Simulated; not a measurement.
# PaBr3 (BiF3 type): the equilibrium volume, part 2 of 2

At what volume is PaBr3 (BiF3 type) free of pressure? The start comes from a prototype table, not from a measured structure.

DFT PBEsol, scalar-relativistic, plane waves, PAW. Earlier steps stand in the parts before.

## (4) Volume 24.083 Å³/atom

File input.yaml:

```yaml
crystal:
  lattice:
    - [0.0, 3.6384502238, 3.6384502238]
    - [3.6384502238, 0.0, 3.6384502238]
    - [3.6384502238, 3.6384502238, 0.0]
  atoms:
    - { symbol: Pa, position: [0.0, 0.0, 0.0], spin: 1.87 }
    - { symbol: Br, position: [0.5, 0.5, 0.5] }
    - { symbol: Br, position: [0.25, 0.25, 0.25] }
    - { symbol: Br, position: [0.75, 0.75, 0.75] }
basis:
  ecutwfc: 420
  ecutrho_ratio: 4
kpoints:
  mp_grid: { grid: [8, 8, 8] }
hamiltonian:
  xc: pbesol
scf:
  occupations: { method: gaussian, width: 0.05 }
output:
  forces: true
  stress: true
  eigenvalues: true
  populations: true
magnetization:
  spin_polarized: true
```

What it wrote:

```text
Warning: RAYON_NUM_THREADS=4 ignored (pool sized by the plan → 4); use --threads N
Pa: projections on atomic orbitals take those of the free atom [Xe 4f14 5d10] 5f2 6s2 6p6 6d1 7s2, of charge +0.00 (hamiltonian.pseudopotentials.projection_atoms); the dataset's partial waves leave at most 6.5e-5 of an orbital's norm unspanned inside its sphere
band count auto-derived: 27 (N_el = 34.0; filled up to band 17; 22 by the electrons, moments and atoms)
Engine: dft, x86_64-unknown-linux-gnu
Pseudopotentials: kind: paw
Pseudopotential: Pa, paw, valence charge 13, recommended cutoff 420 eV (normal), Pa.paw
Pseudopotential: Br, paw, valence charge 7, recommended cutoff 420 eV (normal), Br.paw
Functional definition: PBEsol
  exchange = pbesol_x
  correlation = pbesol_c
Crystal: 4 atoms, lattice volume = 96.334 Å³
Basis set: ecut = 420 eV, 1893 PW (Γ), exchange–correlation on 72×72×72 points (8 copies of the dense FFT grid, shifted against one another)
Bands: 27, of which v1, the nominal top of the filled ones, is band 17 counted from 1 (16 counted from 0)
Symmetry: 48 space group operations
Space group: Fm-3m (ITA 225), of the structure as read, at distance tolerance 4.6e-5 Å
Magnetic group: BNS 225.116 (UNI 1618), of the structure as read, at distance tolerance 4.6e-5 Å
k-points: 29 of 512
Non-local potential: Pa, projectors of the file, l = 0: 3, l = 1: 2, l = 2: 2, l = 3: 3
Non-local potential: Br, projectors of the file, l = 0: 2, l = 1: 2, l = 2: 2
PAW form: soft (Blöchl's): semilocal exchange-correlation on the pseudo side does not see the compensation charge
PAW frozen core: Pa, regenerated for the run's functional, and the local potential with it (the file was generated under x = pbe(κ = 0.804, μ = 0.2195149727645171), c = pbe(β = 0.06672455060314922))
PAW frozen core: Br, regenerated for the run's functional, and the local potential with it (the file was generated under x = pbe(κ = 0.804, μ = 0.2195149727645171), c = pbe(β = 0.06672455060314922))
PAW one-centre angular grid: Pa, 590 points (default); XC on 64 Gauss nodes
PAW one-centre angular grid: Br, 110 points (default); XC on 64 Gauss nodes
Initial density: superposition of atomic densities (chi_scale 0.1, normalization cell, long waves kept (reshape's long-wave potential 0.00 eV rms))
Starting moments: Σ|m| = 1.87 μB on 1 of 4 sites
Initial wavefunctions: pseudopotential atomic-orbital guess
Functional: x = pbesol(κ = 0.804, μ = 0.12345679012345678), c = pbesol(β = 0.046)
SCF iter   1: F=—  HF=-21679.054290 eV  |F-HF|=—  |Δ(HF+E_count)|=         —  Δρ=1.59e-2 (↑1.59e-2 ↓1.30e-2)  dr2=1.43e0  dr2_m=1.20e-2  M=1.662 μB ∫|m|=1.867 μB  β_m=0.30  ethr=3.10e-3  ⟨swp⟩=6.2  Hψ=7111  notcnv=0
Mixer restart at iter 1: flushing history
preconditioner: auto → Kerker (q_TF=auto, 2.294 Å⁻¹)  [metal: Δε(μ)=0.009 eV  Ē_g=7.890 eV  σ=0.050 eV  W_gap=0.10  n_scr=14 (ndim 8)  ℏωp=19.3 eV  f_vac=0.000  D(μ)=14.68/eV (n_scr^D=258)]
spin=Collinear: Kerker preconditioning applied to the charge; magnetization (m = ρ↑ − ρ↓) channel mixes plain (no charge-response kernel on spin).
SCF iter   2: F=—  HF=-21679.143379 eV  |F-HF|=—  |Δ(HF+E_count)|=   8.91e-2  Δρ=1.30e-2 (↑1.30e-2 ↓8.92e-3)  dr2=7.90e-1  dr2_m=1.26e-2  M=1.711 μB ∫|m|=1.905 μB  β_m=0.65  ethr=3.10e-3  ⟨swp⟩=2.0  Hψ=2383  notcnv=0  defer=126
SCF iter   3: F=—  HF=-21679.575050 eV  |F-HF|=—  |Δ(HF+E_count)|=   4.32e-1  Δρ=7.69e-3 (↑7.69e-3 ↓2.10e-3)  dr2=1.12e-1  dr2_m=8.91e-3  M=1.792 μB ∫|m|=1.975 μB  β_m=0.82  ethr=2.32e-3  ⟨swp⟩=2.7  Hψ=3047  notcnv=0  defer=138
SCF iter   4: F=—  HF=-21679.659132 eV  |F-HF|=—  |Δ(HF+E_count)|=   8.41e-2  Δρ=2.04e-3 (↑2.04e-3 ↓1.38e-3)  dr2=5.47e-3  dr2_m=9.38e-4  M=1.925 μB ∫|m|=2.068 μB  β_m=0.86  ethr=3.31e-4  ⟨swp⟩=3.6  Hψ=3773  notcnv=0  defer=139
SCF iter   5: F=—  HF=-21679.667666 eV  |F-HF|=—  |Δ(HF+E_count)|=   8.53e-3  Δρ=3.96e-4 (↑3.96e-4 ↓3.80e-4)  dr2=5.90e-4  dr2_m=1.16e-5  M=1.910 μB ∫|m|=2.067 μB  β_m=0.93  ethr=1.61e-5  ⟨swp⟩=2.2  Hψ=3240  notcnv=0  defer=138
SCF iter   6: F=—  HF=-21679.668020 eV  |F-HF|=—  |Δ(HF+E_count)|=   3.54e-4  Δρ=1.85e-4 (↑1.85e-4 ↓1.02e-4)  dr2=4.99e-5  dr2_m=7.84e-6  M=1.908 μB ∫|m|=2.070 μB  β_m=0.97  ethr=1.73e-6  ⟨swp⟩=2.3  Hψ=2454  notcnv=0  defer=136
SCF iter   7: F=—  HF=-21679.668120 eV  |F-HF|=—  |Δ(HF+E_count)|=   9.98e-5  Δρ=7.18e-5 (↑7.18e-5 ↓1.87e-5)  dr2=3.84e-6  dr2_m=1.44e-6  M=1.907 μB ∫|m|=2.069 μB  β_m=0.92  ethr=1.47e-7  ⟨swp⟩=2.0  Hψ=2611  notcnv=0  defer=137
SCF iter   8: F=—  HF=-21679.668127 eV  |F-HF|=—  |Δ(HF+E_count)|=   7.01e-6  Δρ=1.17e-5 (↑1.17e-5 ↓5.30e-6)  dr2=1.34e-7  dr2_m=3.83e-8  M=1.907 μB ∫|m|=2.069 μB  β_m=0.96  ethr=1.13e-8  ⟨swp⟩=2.2  Hψ=2596  notcnv=0  defer=136
SCF iter   9: F=—  HF=-21679.668127 eV  |F-HF|=—  |Δ(HF+E_count)|=   2.98e-7  Δρ=2.36e-6 (↑2.36e-6 ↓1.24e-6)  dr2=8.62e-9  dr2_m=1.04e-9  M=1.907 μB ∫|m|=2.069 μB  β_m=0.98  ethr=3.94e-10  ⟨swp⟩=2.0  Hψ=2590  notcnv=0  defer=136
SCF iter  10: F=-21679.668127 eV  HF=-21679.668127 eV  |F-HF|=3.96e-9  |Δ(HF+E_count)|=   1.16e-8  Δρ=2.03e-6 (↑2.03e-6 ↓2.16e-7)  dr2=5.70e-9  dr2_m=8.45e-10  M=1.907 μB ∫|m|=2.069 μB  ethr=2.53e-11  ⟨swp⟩=8.8  Hψ=7376  notcnv=0
SCF 1 converged in 10 iterations: F = -21679.668127 eV  dr2 = 5.70e-9
SCF converged after 10 iterations
Magnetization: 1.9072 μB (17.9536 up, 16.0464 down)
Absolute magnetization: 2.0685 μB (∫|ρ↑−ρ↓|, with the PAW one-centre terms)
Spin contamination: 0.0067 ħ² per cell (⟨S²⟩ above its minimum at these occupations)
Per-site moments (μB) at R_I (Å): [(1.6546566179054358, 1.29978350873909), (-0.030101375265137408, 1.29978350873909), (-0.009677282422641731, 1.29978350873909), (-0.00967728242264155, 1.29978350873909)]
Free energy (F): -21679.668127 eV
Harris-Foulkes:  -21679.668127 eV  (|F-HF|=3.96e-9)
Internal energy: -21679.651809 eV  (E = F + TS)
E sigma→0 (E₀):  -21679.659968 eV
Entropy (-TS):   -0.016319 eV (-4.080 meV/atom)
Fermi energy:    11.744974 eV
--- Per-component energies (eV) ---
  E_band       = 9.103663
  E_kinetic    = 646.984612
  E_local      = -889.305383  (includes V_loc(G=0)·N_el)
  E_nonlocal   = 425.958057
  E_hartree    = 231.991054
  E_xc         = -1012.808438
  E_vxc        = -483.352660  (∫ρ·V_xc dr)
  E_paw        = -18903.215204  (= ΣΔE_a)
  E_vpaw       = -155.164815  (= ΣTr[D̂ρ^β])
  E_aug_tail   = 0.000001  (compensation charges beyond the density's cutoff)
  E_ewald      = -2179.691082
  E_core_change = 0.434573  (= ΣΔE_core)
  E_smearing   = -0.016319  (= −TS)
  E_closure    = 0.000000  (closes the sum)
  Σ components = -21679.668127   (vs F -21679.668127, Δ=0.00e0)
--- Forces (eV/Å), atoms counted from 1 ---
  atom   1  Pa    -0.00000000     0.00000000    -0.00000000
  atom   2  Br     0.00000000    -0.00000000    -0.00000000
  atom   3  Br     0.00000000    -0.00000000     0.00000000
  atom   4  Br     0.00000000    -0.00000000     0.00000000
  max |Σ_I F_I| component: 3.24e-17 eV/Å
--- Stress (GPa, compression-positive) ---
       -0.026127      -0.000000       0.000000
        0.000000      -0.026127      -0.000000
        0.000000       0.000000      -0.026127
  P = ⅓ Tr σ = -0.0261 GPa (-0.261 kbar)
--- Band table (eV; the first three rows and the last of 58) ---
  k-point 0 ↑: bands = ["-31.2617", "-7.9914", "-7.9914", "-7.9914", "-6.2750", "-4.8079", "-3.5217", "4.9871", "4.9871", "4.9871", "6.1139", "6.1139", "6.1139", "8.9153", "8.9153", "8.9153", "11.0348", "11.0348", "11.7803", "11.7803", "11.7803", "12.3169", "12.3954", "12.3954", "12.3954", "13.1226", "15.7232"]
  k-point 1 ↑: bands = ["-31.2614", "-8.0650", "-7.9941", "-7.9941", "-6.1252", "-4.8472", "-3.5873", "4.9609", "4.9882", "4.9882", "6.1117", "6.1117", "6.5696", "8.3667", "8.8743", "8.8743", "11.2520", "11.2520", "11.7819", "11.7975", "11.7975", "12.3130", "12.3561", "12.4406", "12.4406", "13.7007", "15.4836"]
  k-point 2 ↑: bands = ["-31.2609", "-8.2084", "-8.0005", "-8.0005", "-5.7905", "-4.9281", "-3.7558", "4.9469", "4.9469", "5.1328", "6.1994", "6.1994", "6.8373", "8.1533", "8.7414", "8.7414", "11.5766", "11.5766", "11.7859", "11.9359", "11.9359", "12.2676", "12.3202", "12.7030", "12.7030", "14.2166", "14.8599"]
  k-point 28 ↓: bands = ["-30.3234", "-7.5164", "-7.5164", "-7.2727", "-4.9089", "-4.9089", "-4.3712", "3.9717", "5.6396", "5.6396", "6.0972", "7.3575", "7.5517", "8.6761", "8.6761", "8.7949", "12.5576", "12.7132", "12.7132", "12.8559", "12.8996", "12.8996", "13.0056", "13.1343", "13.5113", "13.9856", "13.9856"]
--- Löwdin populations: 4 sites ---
  site symbol       q [e]    m [muB]
     0     Pa     12.8132     1.9953
     1     Br      7.2203    -0.0401
     2     Br      6.8996    -0.0382
     3     Br      6.8996    -0.0382
  spilling = 0.004922 (of n_electrons = 34.000000)
```

Run time: 28 s. Hardware: 4 threads of an x86-64 CPU, shared host; peak memory 0.54 GiB.

Result: volume 24.083 Å³/atom, pressure -0.03 GPa, metallic, moments in the atoms' spheres Pa 1.65 μB.

## (5) Pressure against volume so far

```csv
step,level,mesh,relaxed,volume (Å³/atom),pressure (GPa)
2,PBEsol,8×8×8,nothing,25.153,-2.18
3,PBEsol,8×8×8,nothing,24.788,-1.49
4,PBEsol,8×8×8,nothing,24.083,-0.03
```

How the cell compares, before and after:

| cell as typed | before | after | change |
| --- | --- | --- | --- |
| a (Å) | 5.221 | 5.146 | -1.4 % |
| b (Å) | 5.221 | 5.146 | -1.4 % |
| c (Å) | 5.221 | 5.146 | -1.4 % |
| volume (Å³/atom) | 25.153 | 24.083 | -4.3 % |
| shortest distance (Å) | 3.197 | 3.151 | -1.4 % |
| space group | Fm-3m | Fm-3m | same |

## (6) Outcome

The summary covers parts 1 to 2. Changes of volume or cell count from the first structure of part 1.

```
               quantity                                                                      value
                 volume                                                             24.083 Å³/atom
               pressure                                                                  -0.03 GPa
      conventional cell  a = 7.277 Å, b = 7.277 Å, c = 7.277 Å, α = 90.00°, β = 90.00°, γ = 90.00°
        gap on the mesh                                                               none (metal)
spin moments in spheres                                                                 Pa 1.65 μB
```

What this shows: From the first run shown, the volume went from 25.15 to 24.08 Å³/atom (-4.3 %) in 3 runs, where the pressure is zero within 0.03 GPa. No U or exact exchange acts on the open f shell of Pa, so the metal found here may be the functional's error. Spin–orbit coupling is left out, though the cell holds Pa; in elements this heavy it can shift levels and gaps by tenths of an eV.
